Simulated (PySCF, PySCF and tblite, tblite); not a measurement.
# mesitaldehyde (C10H12O): conformers and averaged spectra

Aim: find the conformers of mesitaldehyde (C10H12O) (`Cc1cc(C)c(C=O)c(C)c1`), weigh them, and average their properties.

Computed with tblite 0.8.0 (tight binding) and PySCF 2.14.0 (DFT, with response routines of our own); each step states its level. Atoms count from 0 throughout.

### 1 The starting structure

23 atoms, charge 0, multiplicity 1; geometry from: MMFF94s geometry.

Bonds of the start (Å): C0–C1 1.49, C0–H11 1.09, C0–H12 1.11, C0–H13 1.10, C10–H22 1.09, C1–C10 1.40, C1–C2 1.41, C2–C3 1.39, C2–H14 1.09, C3–C4 1.50, C3–C5 1.43, C4–H15 1.10, C4–H16 1.09, C4–H17 1.10, C5–C6 1.49, C5–C8 1.40, C6–H18 1.10, C6–O7 1.22, C8–C10 1.41, C8–C9 1.51, C9–H19 1.10, C9–H20 1.09, C9–H21 1.09.

### 2 GFN2-xTB relaxation, conformer 1

Job settings and geometry (Å):

```
{"job": {"xc": "GFN2-xTB", "basis": "xTB", "kind": "relax"}, "charge": 0, "multiplicity": 1}
C     -1.205000     2.953300    -0.185800
C     -0.657900     1.570800    -0.119100
C      0.690700     1.317400    -0.437100
C      1.231300     0.038200    -0.354200
C      2.676000    -0.149400    -0.723000
C      0.413100    -1.037300     0.101600
C      1.012500    -2.402500     0.195800
O      0.415800    -3.394700     0.590200
C     -0.924600    -0.799700     0.458200
C     -1.859900    -1.877600     0.955400
C     -1.445600     0.507000     0.347000
H     -1.064900     3.470000     0.769100
H     -2.290500     2.935000    -0.398400
H     -0.724600     3.529700    -0.984000
H      1.298500     2.158800    -0.776800
H      3.129400     0.799200    -1.032500
H      3.257100    -0.513300     0.125600
H      2.763500    -0.849000    -1.570900
H      2.063900    -2.506200    -0.096700
H     -1.472700    -2.308500     1.888300
H     -1.982900    -2.647200     0.194900
H     -2.855700    -1.478600     1.168200
H     -2.472100     0.711600     0.638300
```

Started as:

```
$ OMP_NUM_THREADS=1 python ens_run.py task.json out
```

The driver reads the study from task.json and runs its stages one after another.

The program printed:

```text
step      E/eV     max force
  0    -859.28003    1.400
  1    -859.33334    1.217
  2    -859.35621    0.381
  3    -859.37543    0.371
  4    -859.38928    0.211
  5    -859.39328    0.149
  6    -859.39802    0.208
  7    -859.40074    0.170
  8    -859.40212    0.075
  9    -859.40281    0.060
 10    -859.40339    0.084
 11    -859.40376    0.058
 12    -859.40398    0.044
 13    -859.40415    0.039
 14    -859.40415    0.039
 15    -859.40423    0.036
 16    -859.40444    0.028
 17    -859.40451    0.026
 18    -859.40463    0.025
 19    -859.40475    0.026
 20    -859.40486    0.026
 21    -859.40494    0.021
 22    -859.40502    0.017
 23    -859.40508    0.019
 24    -859.40514    0.017
 25    -859.40517    0.010
 26    -859.40519    0.009
 27    -859.40521    0.010
 28    -859.40523    0.008
 29    -859.40523    0.004
 30    -859.40524    0.005
 31    -859.40524    0.004
 32    -859.40525    0.005
 33    -859.40525    0.005
 34    -859.40526    0.005
 35    -859.40526    0.004
```

Relaxing gained 0.125 eV and moved the atoms by 0.04 Å on average (rms).

### 3 Shieldings, conformer 1: KT2/pcSseg-1 in chloroform

Job settings and geometry (Å):

```
{"job": {"xc": "KT2", "basis": "pcSseg-1", "solvent": "chloroform", "kind": "nmr", "pop": true}, "charge": 0, "multiplicity": 1}
C     -1.205166     2.948156    -0.190769
C     -0.649500     1.562013    -0.098035
C      0.674039     1.303961    -0.433892
C      1.217411     0.035293    -0.337688
C      2.656453    -0.154403    -0.720355
C      0.408724    -1.028392     0.113180
C      0.968527    -2.375328     0.210976
O      0.400072    -3.375323     0.585100
C     -0.934423    -0.777918     0.460526
C     -1.835737    -1.863661     0.946329
C     -1.434548     0.510127     0.347641
H     -1.052507     3.469679     0.754861
H     -2.273405     2.926159    -0.393068
H     -0.705996     3.516600    -0.971952
H      1.293651     2.119140    -0.781075
H      3.087369     0.795310    -1.028835
H      3.238195    -0.533726     0.118357
H      2.752648    -0.854542    -1.548853
H      2.026482    -2.445174    -0.100653
H     -1.428853    -2.323011     1.845519
H     -1.915350    -2.654557     0.202518
H     -2.827292    -1.471309     1.160940
H     -2.465546     0.697891     0.613356
```

The program printed:

```text
coarse grid: 19392 points
cycle   1  E = -471.2762541470  dE =  1.518e+00  |g| = 9.720e-01  |ddm| = 4.875e+00
cycle   2  E = -470.4867310794  dE =  7.895e-01  |g| = 2.085e+00  |ddm| = 5.464e+00
cycle   3  E = -471.4415380149  dE = -9.548e-01  |g| = 4.094e-01  |ddm| = 4.851e+00
cycle   4  E = -471.4817102086  dE = -4.017e-02  |g| = 9.248e-02  |ddm| = 6.172e-01
cycle   5  E = -471.4834937351  dE = -1.784e-03  |g| = 4.069e-02  |ddm| = 1.668e-01
cycle   6  E = -471.4838871996  dE = -3.935e-04  |g| = 1.411e-02  |ddm| = 5.579e-02
cycle   7  E = -471.4839347439  dE = -4.754e-05  |g| = 5.353e-03  |ddm| = 1.972e-02
cycle   8  E = -471.4839425595  dE = -7.816e-06  |g| = 1.244e-03  |ddm| = 7.374e-03
final grid: 187752 points
cycle   9  E = -471.5220185565  dE = -3.833e-04  |g| = 1.457e-02  |ddm| = 1.861e-01
cycle  10  E = -471.5219762014  dE =  4.236e-05  |g| = 1.847e-02  |ddm| = 4.321e-02
cycle  11  E = -471.5220679030  dE = -9.170e-05  |g| = 5.732e-03  |ddm| = 3.096e-02
cycle  12  E = -471.5220751645  dE = -7.262e-06  |g| = 1.024e-03  |ddm| = 7.710e-03
cycle  13  E = -471.5220753036  dE = -1.391e-07  |g| = 5.643e-04  |ddm| = 1.678e-03
cycle  14  E = -471.5220753792  dE = -7.566e-08  |g| = 1.148e-04  |ddm| = 6.515e-04
cycle  15  E = -471.5220753821  dE = -2.823e-09  |g| = 5.537e-05  |ddm| = 1.970e-04
cycle  16  E = -471.5220753829  dE = -8.345e-10  |g| = 9.427e-06  |ddm| = 6.523e-05
converged SCF energy = -471.5220753829

GIAO shielding tensors (ppm)
atom      isotropic    diamagn.    paramagn.     s11        s22        s33       span
  0 C      161.565     247.898     -86.333    141.547    154.554    188.594     47.047
  1 C       43.888     264.444    -220.556    -46.585      9.031    169.218    215.802
  2 C       59.864     254.711    -194.847    -26.842     68.771    137.662    164.504
  3 C       46.066     263.108    -217.042    -36.489      6.112    168.575    205.064
  4 C      163.955     250.093     -86.138    151.722    157.121    183.022     31.300
  5 C       63.742     263.017    -199.275     -7.051     34.874    163.401    170.452
  6 C        2.233     245.688    -243.455    -69.383    -13.095     89.176    158.559
  7 O     -265.033     402.192    -667.224   -865.576   -303.244    373.722   1239.298
  8 C       46.312     261.088    -214.776    -31.730      1.014    169.653    201.382
  9 C      158.599     247.597     -88.998    147.826    151.670    176.300     28.474
 10 C       59.086     255.011    -195.925    -28.084     68.929    136.412    164.496
 11 H       28.822      28.201       0.621     25.810     25.872     34.785      8.975
 12 H       29.272      29.120       0.152     24.426     28.779     34.611     10.186
 13 H       29.261      29.196       0.065     24.433     28.801     34.550     10.117
 14 H       24.538      36.499     -11.961     20.915     23.344     29.356      8.441
 15 H       29.410      30.158      -0.748     24.691     29.356     34.184      9.492
 16 H       28.506      29.647      -1.141     23.540     27.284     34.695     11.155
 17 H       28.492      29.706      -1.215     23.588     27.232     34.655     11.068
 18 H       20.785      30.379      -9.593     15.604     21.884     24.869      9.265
 19 H       28.501      29.795      -1.294     23.754     27.789     33.960     10.206
 20 H       28.514      29.861      -1.347     23.805     27.802     33.934     10.129
 21 H       29.391      29.947      -0.555     24.209     29.697     34.268     10.060
 22 H       24.513      36.386     -11.872     20.846     23.361     29.332      8.486
```

It took 26 s on 1 thread of AMD EPYC 9R45, shared host; peak memory 1.1 GiB.

This run: HOMO -5.76 eV, LUMO -2.52 eV; dipole 4.38 D.

### 4 Single-point energy, conformer 1: B3LYP/def2-SVP in chloroform

Changed since step 3:

```diff
@@ -1,2 +1,2 @@
-{"job": {"xc": "KT2", "basis": "pcSseg-1", "solvent": "chloroform", "kind": "nmr", "pop": true}, "charge": 0, "multiplicity": 1}
+{"job": {"xc": "B3LYP", "basis": "def2-SVP", "solvent": "chloroform", "kind": "sp"}, "charge": 0, "multiplicity": 1}
 C     -1.205166     2.948156    -0.190769
```

The program printed:

```text
coarse grid: 19392 points
cycle   1  E = -462.9300741994  dE =  1.658e+00  |g| = 8.570e-01  |ddm| = 5.676e+00
cycle   2  E = -462.5392853776  dE =  3.908e-01  |g| = 1.631e+00  |ddm| = 3.496e+00
cycle   3  E = -463.0786970870  dE = -5.394e-01  |g| = 2.242e-01  |ddm| = 2.711e+00
cycle   4  E = -463.0908719991  dE = -1.217e-02  |g| = 5.288e-02  |ddm| = 3.400e-01
cycle   5  E = -463.0914968038  dE = -6.248e-04  |g| = 1.795e-02  |ddm| = 7.582e-02
cycle   6  E = -463.0915718242  dE = -7.502e-05  |g| = 6.037e-03  |ddm| = 2.491e-02
cycle   7  E = -463.0915811539  dE = -9.330e-06  |g| = 1.799e-03  |ddm| = 8.515e-03
final grid: 187752 points
cycle   8  E = -463.1884148122  dE = -6.364e-05  |g| = 7.499e-03  |ddm| = 7.769e-02
cycle   9  E = -463.1884006043  dE =  1.421e-05  |g| = 1.094e-02  |ddm| = 2.144e-02
cycle  10  E = -463.1884288346  dE = -2.823e-05  |g| = 2.402e-03  |ddm| = 1.448e-02
cycle  11  E = -463.1884299845  dE = -1.150e-06  |g| = 2.530e-04  |ddm| = 2.726e-03
cycle  12  E = -463.1884299925  dE = -7.964e-09  |g| = 1.821e-04  |ddm| = 5.006e-04
cycle  13  E = -463.1884300013  dE = -8.752e-09  |g| = 3.925e-05  |ddm| = 2.464e-04
cycle  14  E = -463.1884300016  dE = -3.874e-10  |g| = 7.381e-06  |ddm| = 5.199e-05
converged SCF energy = -463.1884300016
```

It took 11 s on 1 thread of AMD EPYC 9R45, shared host; peak memory 0.93 GiB.

This run: HOMO -6.76 eV, LUMO -1.68 eV; dipole 4.19 D.

### 5 Averages: properties at KT2/pcSseg-1 in chloroform

Job settings and geometry (Å):

```
{"job": {"study": "conf", "smiles": "Cc1cc(C)c(C=O)c(C)c1", "search": {"seed": 3621, "n_embed": 60, "ff_keep": 14, "window": 3.0, "nmax": 6, "temps": [150, 200, 250, 298.15, 400], "t_ref": 298.15, "order": 0.002}, "level": {"nmr": {"xc": "KT2", "basis": "pcSseg-1", "solvent": "chloroform"}, "sp": {"xc": "B3LYP", "basis": "def2-SVP", "solvent": "chloroform"}}, "kind": "conf"}, "charge": 0, "multiplicity": 1}
C     -1.205166     2.948156    -0.190769
C     -0.649500     1.562013    -0.098035
C      0.674039     1.303961    -0.433892
C      1.217411     0.035293    -0.337688
C      2.656453    -0.154403    -0.720355
C      0.408724    -1.028392     0.113180
C      0.968527    -2.375328     0.210976
O      0.400072    -3.375323     0.585100
C     -0.934423    -0.777918     0.460526
C     -1.835737    -1.863661     0.946329
C     -1.434548     0.510127     0.347641
H     -1.052507     3.469679     0.754861
H     -2.273405     2.926159    -0.393068
H     -0.705996     3.516600    -0.971952
H      1.293651     2.119140    -0.781075
H      3.087369     0.795310    -1.028835
H      3.238195    -0.533726     0.118357
H      2.752648    -0.854542    -1.548853
H      2.026482    -2.445174    -0.100653
H     -1.428853    -2.323011     1.845519
H     -1.915350    -2.654557     0.202518
H     -2.827292    -1.471309     1.160940
H     -2.465546     0.697891     0.613356
```

The program printed:

```text
conformer  sym    E(xTB)   E(DFT)   G(298.15 K)  weight  dipole/D
    1     C1      0.000    0.000    0.000   1.0000    4.187

mean shielding (ppm) by class
class atoms           150 K      200 K      250 K   298.15 K      400 K
  0 C  0            161.565    161.565    161.565    161.565    161.565
  1 C  1             43.888     43.888     43.888     43.888     43.888
  2 C  2,10          59.475     59.475     59.475     59.475     59.475
  3 C  3,8           46.189     46.189     46.189     46.189     46.189
  4 C  4,9          161.277    161.277    161.277    161.277    161.277
  5 C  5             63.742     63.742     63.742     63.742     63.742
  6 C  6              2.233      2.233      2.233      2.233      2.233
  7 O  7           -265.033   -265.033   -265.033   -265.033   -265.033
  8 H  11,12,13      29.119     29.119     29.119     29.119     29.119
  9 H  14,22         24.526     24.526     24.526     24.526     24.526
 10 H  15,16,17      28.802     28.802     28.802     28.802     28.802
 11 H  18            20.785     20.785     20.785     20.785     20.785
```

The search (ETKDG and KDG, MMFF94s, GFN2-xTB) embedded 60 structures, kept 1 distinct ones after the force field and 1 after xTB; 1 was carried on (window 3.0 kcal/mol at the search's own energies). Energies: B3LYP/def2-SVP in chloroform with D3(BJ).

Conformer by conformer (298 K):

```csv
no.,group,mirror pair,ΔE xTB,ΔE DFT,ΔG,weight (%),μ (D),C3–C5–C6–O7 (°),"A, B, C (GHz)"
1,C1,no,0.00,0.00,0.00,100.0,4.19,180,"1.70, 0.93, 0.61"
```

Energies in kcal/mol. ΔG holds xTB vibrations and rotation, symmetry numbers and mirror pairs.

Shifts against references run at the same level (13C TMS 186.2, 1H TMS 31.60 ppm of shielding), by class of atoms, at 298 K:

```csv
atoms,environment,average
C6,aldehyde carbonyl carbon,184.0
C1,substituted aromatic carbon,142.3
"C3, C8",substituted aromatic carbon,140.0
"C2, C10",aromatic CH,126.7
C5,substituted aromatic carbon,122.5
"C4, C9",methyl carbon on an aromatic ring,24.9
C0,methyl carbon on an aromatic ring,24.6
H18,hydrogen on an aldehyde carbonyl carbon,10.82
"H14, H22",hydrogen on an aromatic CH,7.08
"H15, H16, H17 and 3 more",hydrogen on a methyl carbon on an aromatic ring,2.80
"H11, H12, H13",hydrogen on a methyl carbon on an aromatic ring,2.48
O7,aldehyde oxygen,-265.0 (σ)
```

Effective distances for nuclear Overhauser effects, ⟨r⁻⁶⟩^(−1/6) over all pairs of two classes (Å): H15···H18 2.70; H11···H14 2.81; H14···H15 2.96.

(Continued in part 2 of 2.)
